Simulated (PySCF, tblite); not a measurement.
# C4H12GaNO: geometry, infrared bands and NMR shifts

Wanted: the infrared bands and NMR shifts of C4H12GaNO (`C=CO[C@@H](C)[GaH2-][NH3+]`), by calculation.

Computed with tblite 0.8.0 and PySCF 2.14.0, with density-fitted response routines of our own, on a single molecule in the gas phase. Atoms are numbered from 0 throughout.

## 1. The starting structure

19 atoms, charge 0, multiplicity 1; geometry from: force field or distance geometry start.

Bonds of the start (Å): C0–C1 1.33, C1–O2 1.39, O2–C3 1.38, C3–C4 1.53, C3–Ga5 2.00, Ga5–N6 1.93, C0–H7 1.10, C0–H8 1.08, C1–H9 1.10, C3–H10 1.10, C4–H11 1.10, C4–H12 1.12, C4–H13 1.12, Ga5–H14 1.61, Ga5–H15 1.61, N6–H16 1.03, N6–H17 1.04, N6–H18 1.04.

## 2. Relaxing the molecule with GFN2-xTB

What the job is given:

```
{"job": {"kind": "relax", "xc": "GFN2-xTB", "basis": "xTB"}, "charge": 0, "multiplicity": 1}
C     -2.278200     1.735800    -0.369400
C     -2.164000     0.705600     0.459700
O     -1.581200    -0.501500     0.105300
C     -0.264800    -0.849100     0.332300
C     -0.068100    -2.259400    -0.222400
Ga     0.968600     0.438500    -0.572700
N      2.591300     0.557500     0.459300
H     -2.741600     2.662600    -0.003400
H     -1.939200     1.687300    -1.396200
H     -2.525700     0.805700     1.496000
H     -0.002900    -0.896800     1.402300
H      0.880400    -2.372000    -0.769800
H     -0.889600    -2.366500    -0.982500
H     -0.181500    -3.023400     0.582000
H      0.272400     1.883600    -0.498900
H      1.280600    -0.047500    -2.072300
H      2.881100    -0.340600     0.872500
H      2.382800     1.192100     1.250400
H      3.370000     0.997300    -0.079700
```

Command:

```console
OMP_NUM_THREADS=1 python probes_run.py task.json out
```

The driver reads the jobs from task.json and runs them one after another.

The log of the run:

```text
step      E/eV     max force
  0    -619.38451    3.196
  1    -619.72414    2.070
  2    -619.87490    1.284
  3    -619.96813    0.766
  4    -620.02582    0.799
  5    -620.08197    0.742
  6    -620.11621    0.539
  7    -620.14281    0.543
  8    -620.16983    0.496
  9    -620.18667    0.461
 10    -620.20438    0.331
 11    -620.22385    0.417
 12    -620.24156    0.337
 13    -620.25277    0.330
 14    -620.25994    0.319
 15    -620.26703    0.205
 16    -620.27314    0.242
 17    -620.27748    0.168
 18    -620.28084    0.175
 19    -620.28357    0.147
 20    -620.28596    0.134
 21    -620.28849    0.130
 22    -620.29143    0.165
 23    -620.29475    0.189
 24    -620.29773    0.147
 25    -620.29981    0.125
 26    -620.30141    0.117
 27    -620.30307    0.135
 28    -620.30480    0.136
 29    -620.30627    0.092
 30    -620.30746    0.111
 31    -620.30883    0.127
 32    -620.31093    0.189
 33    -620.31394    0.228
 34    -620.31719    0.181
 35    -620.31979    0.110
 36    -620.32144    0.107
 37    -620.32284    0.114
 38    -620.32487    0.145
 39    -620.32752    0.181
 40    -620.33034    0.191
 41    -620.33327    0.177
 42    -620.33594    0.165
 43    -620.33794    0.163
 44    -620.34051    0.141
 45    -620.34568    0.155
 46    -620.35009    0.204
 47    -620.35931    0.283
 48    -620.37141    0.280
 49    -620.35560    0.953
 50    -620.39124    0.351
 51    -620.40137    0.233
 52    -620.39347    0.941
 53    -620.42282    0.205
 54    -620.43060    0.200
 55    -620.43572    0.693
 56    -620.45330    0.216
 57    -620.46083    0.177
 58    -620.47625    0.407
 59    -620.48327    0.192
 60    -620.48779    0.202
 61    -620.50294    0.272
 62    -620.51112    0.166
 63    -620.51794    0.181
 64    -620.52984    0.208
 65    -620.53934    0.230
 66    -620.54822    0.182
 67    -620.55397    0.200
 68    -620.55629    0.220
 69    -620.55959    0.112
 70    -620.56254    0.125
 71    -620.56593    0.132
 72    -620.56886    0.185
 73    -620.57155    0.160
 74    -620.57404    0.153
 75    -620.57634    0.131
 76    -620.57837    0.116
 77    -620.58127    0.122
 78    -620.58392    0.141
 79    -620.58706    0.132
 80    -620.59039    0.142
 81    -620.59439    0.177
 82    -620.59920    0.206
 83    -620.60489    0.244
 84    -620.61065    0.219
 85    -620.61579    0.169
 86    -620.61943    0.304
 87    -620.62498    0.198
 88    -620.63274    0.177
 89    -620.64217    0.231
 90    -620.65094    0.258
 91    -620.66073    0.222
 92    -620.66532    0.368
 93    -620.67680    0.428
 94    -620.68524    0.251
 95    -620.69637    0.210
 96    -620.70929    0.242
 97    -620.72218    0.268
 98    -620.73058    0.203
 99    -620.73587    0.176
100    -620.74082    0.280
101    -620.74716    0.220
102    -620.75418    0.239
103    -620.76062    0.199
104    -620.76657    0.166
105    -620.77160    0.209
106    -620.77651    0.179
107    -620.78334    0.212
108    -620.78910    0.241
109    -620.79595    0.209
110    -620.79837    0.299
111    -620.80434    0.141
112    -620.80654    0.113
113    -620.80948    0.103
114    -620.81301    0.159
115    -620.81676    0.195
116    -620.82025    0.131
117    -620.82255    0.135
118    -620.82425    0.137
119    -620.82657    0.112
120    -620.82996    0.130
121    -620.83368    0.178
122    -620.83629    0.128
123    -620.83813    0.114
124    -620.83953    0.094
125    -620.84204    0.106
126    -620.84418    0.119
127    -620.84695    0.106
128    -620.84923    0.103
129    -620.85143    0.095
130    -620.85393    0.109
131    -620.85659    0.117
132    -620.85886    0.107
133    -620.86021    0.074
134    -620.86144    0.066
135    -620.86253    0.062
136    -620.86358    0.058
137    -620.86424    0.086
138    -620.86478    0.098
139    -620.86536    0.106
140    -620.86616    0.085
141    -620.86710    0.052
142    -620.86798    0.072
143    -620.86868    0.071
144    -620.86927    0.061
145    -620.86981    0.046
146    -620.87028    0.050
147    -620.87072    0.059
148    -620.87120    0.066
149    -620.87179    0.063
150    -620.87242    0.056
151    -620.87295    0.057
152    -620.87334    0.054
153    -620.87368    0.049
154    -620.87404    0.040
155    -620.87448    0.037
156    -620.87494    0.048
157    -620.87537    0.054
158    -620.87571    0.045
159    -620.87599    0.039
160    -620.87620    0.033
161    -620.87639    0.028
162    -620.87656    0.035
163    -620.87671    0.034
164    -620.87685    0.023
165    -620.87695    0.018
166    -620.87703    0.022
167    -620.87708    0.024
168    -620.87714    0.020
169    -620.87720    0.019
170    -620.87728    0.024
171    -620.87736    0.028
172    -620.87742    0.022
173    -620.87747    0.014
174    -620.87752    0.016
175    -620.87757    0.021
176    -620.87765    0.025
177    -620.87776    0.027
178    -620.87789    0.025
179    -620.87800    0.022
180    -620.87807    0.015
181    -620.87812    0.013
182    -620.87815    0.009
```

Relaxation path: (not every step is listed)

```
step  energy from step 0 (eV)  largest force (eV/Å)
   0                   0.0000                3.1959
   1                  -0.3396                2.0696
   2                  -0.4904                1.2840
   3                  -0.5836                0.7657
   4                  -0.6413                0.7995
   5                  -0.6975                0.7418
   6                  -0.7317                0.5393
   7                  -0.7583                0.5435
   8                  -0.7853                0.4961
  24                  -0.9132                0.1469
  40                  -0.9458                0.1906
  56                  -1.0688                0.2155
  72                  -1.1843                0.1851
  88                  -1.2482                0.1768
 104                  -1.3821                0.1661
 120                  -1.4455                0.1304
 136                  -1.4791                0.0579
 152                  -1.4888                0.0537
 168                  -1.4926                0.0202
 177                  -1.4932                0.0266
 178                  -1.4934                0.0252
 179                  -1.4935                0.0220
 180                  -1.4936                0.0151
 181                  -1.4936                0.0132
 182                  -1.4936                0.0095
```

Distances of close pairs at the start and the end, largest changes first:

```csv
bond,before (Å),after (Å),change (Å)
O2–Ga5,2.801,2.147,-0.654
Ga5–N6,1.927,2.228,+0.301
O2–C3,1.380,1.475,+0.094
Ga5–H14,1.606,1.541,-0.064
Ga5–H15,1.607,1.543,-0.064
C4–H12,1.124,1.091,-0.033
C1–O2,1.386,1.357,-0.030
N6–H18,1.044,1.018,-0.027
```

The next job starts from the end point, and lists it.

## 3. Vibrational analysis with GFN2-xTB

What the job is given:

```
{"job": {"kind": "ir", "xc": "GFN2-xTB", "basis": "xTB"}, "charge": 0, "multiplicity": 1}
C     -3.131936     1.215142    -0.572043
C     -2.281345     0.483185     0.126002
O     -0.943992     0.503120    -0.101489
C     -0.091902    -0.447443     0.636509
C     -0.340822    -1.868021     0.140645
Ga     1.172051     0.786018    -0.325410
N      3.283246     0.250049     0.143879
H     -4.183349     1.204842    -0.357407
H     -2.785735     1.851702    -1.367502
H     -2.599312    -0.159980     0.941289
H     -0.366628    -0.384014     1.699468
H      0.277777    -2.561146     0.710073
H     -0.075061    -1.942000    -0.915392
H     -1.385740    -2.165673     0.252652
H      1.263217     2.240557     0.176210
H      1.295734     0.496457    -1.835822
H      3.479418    -0.720858    -0.091450
H      3.493326     0.387765     1.130404
H      3.911250     0.839549    -0.398077
```

The log of the run:

```text
mode    cm-1     km/mol
  1      54.1     10.42
  2      70.6      9.72
  3      76.2      3.94
  4     111.4      0.74
  5     124.0      6.05
  6     135.6      2.48
  7     171.2      0.90
  8     203.6      0.90
  9     267.0     29.87
 10     288.0     24.64
 11     298.4     15.79
 12     363.0     40.44
 13     376.6     50.51
 14     435.5    135.66
 15     489.2     72.38
 16     551.2     18.44
 17     564.0     54.96
 18     612.3    269.88
 19     664.7      4.33
 20     700.2    387.65
 21     820.7     21.18
 22     828.8     14.71
 23     956.6      9.86
 24     972.7     35.96
 25     990.8     26.07
 26    1037.9     70.55
 27    1090.9      4.58
 28    1152.6    170.28
 29    1204.0    185.73
 30    1211.0    138.46
 31    1288.1      8.55
 32    1304.2      3.18
 33    1378.3     18.56
 34    1397.6      2.42
 35    1484.5      3.88
 36    1490.9     38.81
 37    1492.3     34.32
 38    1497.1      1.50
 39    1697.8    158.49
 40    1718.6    111.58
 41    1763.3    633.90
 42    2846.5     90.98
 43    2965.3     62.81
 44    2981.7     26.13
 45    3007.8     45.34
 46    3008.3     40.51
 47    3121.0      8.75
 48    3163.1     34.92
 49    3359.7     41.73
 50    3380.8      8.42
 51    3385.3     10.49
```

Which atoms move in the most intense modes:

| cm⁻¹ | km/mol | atoms |
| --- | --- | --- |
| 436 | 135.7 | H14 22 %, H15 19 % |
| 612 | 269.9 | H15 51 %, H14 42 % |
| 700 | 387.6 | H15 49 %, H14 46 % |
| 1153 | 170.3 | C1 33 %, O2 24 %, H10 14 % |
| 1204 | 185.7 | H10 32 %, C3 18 % |
| 1211 | 138.5 | H16 23 %, H17 23 %, H18 23 %, N6 13 % |
| 1698 | 158.5 | C1 51 %, C0 41 % |
| 1763 | 633.9 | H14 61 %, H15 37 % |

## 4. NMR shieldings: PBE0/pcSseg-1

Same as in step 3 but for these lines:

```diff
@@ -1,2 +1,2 @@
-{"job": {"kind": "ir", "xc": "GFN2-xTB", "basis": "xTB"}, "charge": 0, "multiplicity": 1}
+{"job": {"kind": "nmr", "xc": "PBE0", "basis": "pcSseg-1"}, "charge": 0, "multiplicity": 1}
 C     -3.131936     1.215142    -0.572043
```

Level: GIAO PBE0/pcSseg-1 NMR shielding, non-relativistic, gas phase.

The log of the run:

```text
coarse grid: 68104 points
cycle   1  E = -2213.4682486295  dE =  6.835e-02  |g| = 1.066e+00  |ddm| = 3.825e+00
cycle   2  E = -2213.4004493108  dE =  6.780e-02  |g| = 1.252e+00  |ddm| = 1.272e+00
cycle   3  E = -2213.5898834318  dE = -1.894e-01  |g| = 1.716e-01  |ddm| = 7.940e-01
cycle   4  E = -2213.5939264653  dE = -4.043e-03  |g| = 7.898e-02  |ddm| = 1.391e-01
cycle   5  E = -2213.5949820282  dE = -1.056e-03  |g| = 1.697e-02  |ddm| = 6.501e-02
cycle   6  E = -2213.5950480690  dE = -6.604e-05  |g| = 5.068e-03  |ddm| = 1.762e-02
cycle   7  E = -2213.5950538431  dE = -5.774e-06  |g| = 1.252e-03  |ddm| = 4.601e-03
final grid: 144792 points
cycle   8  E = -2213.5950756037  dE =  3.510e-07  |g| = 1.858e-03  |ddm| = 3.015e-03
cycle   9  E = -2213.5950744134  dE =  1.190e-06  |g| = 2.964e-03  |ddm| = 3.492e-03
cycle  10  E = -2213.5950763399  dE = -1.926e-06  |g| = 2.522e-04  |ddm| = 2.174e-03
cycle  11  E = -2213.5950763530  dE = -1.319e-08  |g| = 4.635e-05  |ddm| = 2.281e-04
cycle  12  E = -2213.5950763534  dE = -4.015e-10  |g| = 7.414e-06  |ddm| = 3.522e-05
converged SCF energy = -2213.5950763534

GIAO shielding tensors (ppm)
atom      isotropic    diamagn.    paramagn.     s11        s22        s33       span
  0 C       92.277     255.364    -163.087     -9.659    121.055    165.436    175.095
  1 C       25.434     252.276    -226.841    -77.317     64.118     89.502    166.820
  2 O      210.458     406.214    -195.756    122.746    221.722    286.907    164.161
  3 C      109.463     252.751    -143.288     73.844     83.578    170.966     97.122
  4 C      162.905     249.135     -86.230    147.454    157.632    183.630     36.176
  5 Ga    1577.288    2640.057   -1062.769   1400.902   1552.979   1777.982    377.080
  6 N      236.092     316.507     -80.415    226.745    235.543    245.989     19.244
  7 H       27.428      28.486      -1.057     24.970     26.196     31.119      6.149
  8 H       27.058      32.629      -5.571     24.392     24.884     31.898      7.505
  9 H       25.368      31.413      -6.045     23.004     23.687     29.412      6.408
 10 H       27.865      34.368      -6.502     24.735     28.020     30.841      6.107
 11 H       30.574      30.813      -0.239     26.634     28.129     36.961     10.326
 12 H       29.964      31.870      -1.907     25.359     29.803     34.729      9.371
 13 H       29.758      31.144      -1.386     25.100     28.636     35.540     10.440
 14 H       27.655      31.163      -3.508     20.516     23.999     38.450     17.933
 15 H       27.732      31.626      -3.894     20.952     24.352     37.891     16.938
 16 H       30.015      29.722       0.293     23.557     27.053     39.433     15.875
 17 H       30.052      29.188       0.864     23.862     26.385     39.909     16.047
 18 H       30.117      27.900       2.217     23.863     25.955     40.534     16.671
```

Wall time 55 s (1 thread of Arm Neoverse V1, shared host); peak memory 0.85 GiB.

Shifts follow as δ = σ(reference) − σ, with reference shieldings (ppm) from runs at the same level and on the same kind of geometry: 1H TMS 31.72, 13C TMS 186.9, 15N NH3 267.7, 17O H2O 336.1. The references are single molecules in the gas phase, so shifts against H2O, NH3, PH3, H3PO4 or CFCl3 are not on the usual liquid scales and can be off by tens of ppm. Atoms listed in one row are averaged.

| atoms | environment | σ (ppm) | δ (ppm) |
| --- | --- | --- | --- |
| C1 | alkene carbon bearing oxygen | 25.4 | 161.5 |
| C0 | β carbon of an enol-ether or enamine type C=C | 92.3 | 94.6 |
| C3 | sp3 CH bonded to Ga and O | 109.5 | 77.5 |
| C4 | methyl carbon | 162.9 | 24.0 |
| H9 | hydrogen on an alkene carbon bearing oxygen | 25.37 | 6.35 |
| H8 | hydrogen on a β carbon of an enol-ether or enamine type C=C | 27.06 | 4.66 |
| H7 | hydrogen on a β carbon of an enol-ether or enamine type C=C | 27.43 | 4.29 |
| H14 |  | 27.66 | 4.06 |
| H15 |  | 27.73 | 3.99 |
| H10 | hydrogen on an sp3 CH bonded to Ga and O | 27.87 | 3.85 |
| H16, H17, H18 | hydrogen on a donor nitrogen of a Lewis adduct | 30.06 | 1.66 |
| H11, H12, H13 | hydrogen on a methyl carbon | 30.10 | 1.62 |
| O2 |  | 210.5 | 125.6 |
| Ga5 |  | 1577 | – |
| N6 | donor nitrogen of a Lewis adduct | 236.1 | 31.6 |

Charges from the same density, by scheme (e):

```
atoms  Mulliken    IAO  Hirshfeld  ESP fit
   C0     -0.23  -0.40      -0.15    -0.62
   C1      0.10   0.06       0.03     0.02
   O2     -0.55  -0.31      -0.09    -0.09
   C3     -0.36  -0.21      -0.09    -0.15
   C4     -0.21  -0.42      -0.14    -0.09
  Ga5      0.61   0.40       0.25     0.44
   N6     -0.48  -0.60      -0.18    -0.63
```

Mayer bond orders: C0–C1 1.94, C1–O2 0.98, O2–C3 0.73, C3–C4 1.04, C3–Ga5 0.64, Ga5–N6 0.28.

## 5. Outcome

| quantity | value |
| --- | --- |
| strongest single infrared mode (GFN2-xTB) | 1763 cm⁻¹, 634 km/mol |
| zero-point energy (GFN2-xTB) | 92.3 kcal/mol |
| 13C shifts against TMS (PBE0/pcSseg-1) | 161.5, 94.6, 77.5, 24.0 ppm |
| 1H shifts against TMS (PBE0/pcSseg-1, means over atoms taken as alike) | 6.35, 4.66, 4.29, 4.06, 3.99, 3.85, 1.66, 1.62 ppm |
| 17O shifts against H2O (PBE0/pcSseg-1) | 125.6 ppm |
| 15N shifts against NH3 (PBE0/pcSseg-1) | 31.6 ppm |
| shieldings of Ga (PBE0/pcSseg-1) | Ga5 1577.3 ppm |

What this shows: Over 182 steps the energy fell by 1.494 eV; of the close pairs, O2–Ga5 changed most, 2.801 to 2.147 Å. All 51 modes are real, so the xTB geometry is a minimum. The strongest single mode, at 1763 cm⁻¹, moves mainly H14 and H15. Unscaled tight-binding wavenumbers are off by several per cent, some by more. Its intensities can rank the bands wrongly. The most deshielded carbon is C1 (alkene carbon bearing oxygen), at 161.5 ppm: an sp2 carbon further deshielded by the attached heteroatom. H9 (hydrogen on an alkene carbon bearing oxygen) lies farthest downfield among hydrogen, at 6.35 ppm; attached to an sp2 carbon and in the plane of the double bond. At PBE0/pcSseg-1: Shielding is most anisotropic at Ga5 (span 377 ppm, paramagnetic term -1063 ppm). Spin-orbit coupling is left out, which matters for shieldings and couplings at and beside the heavy atoms.
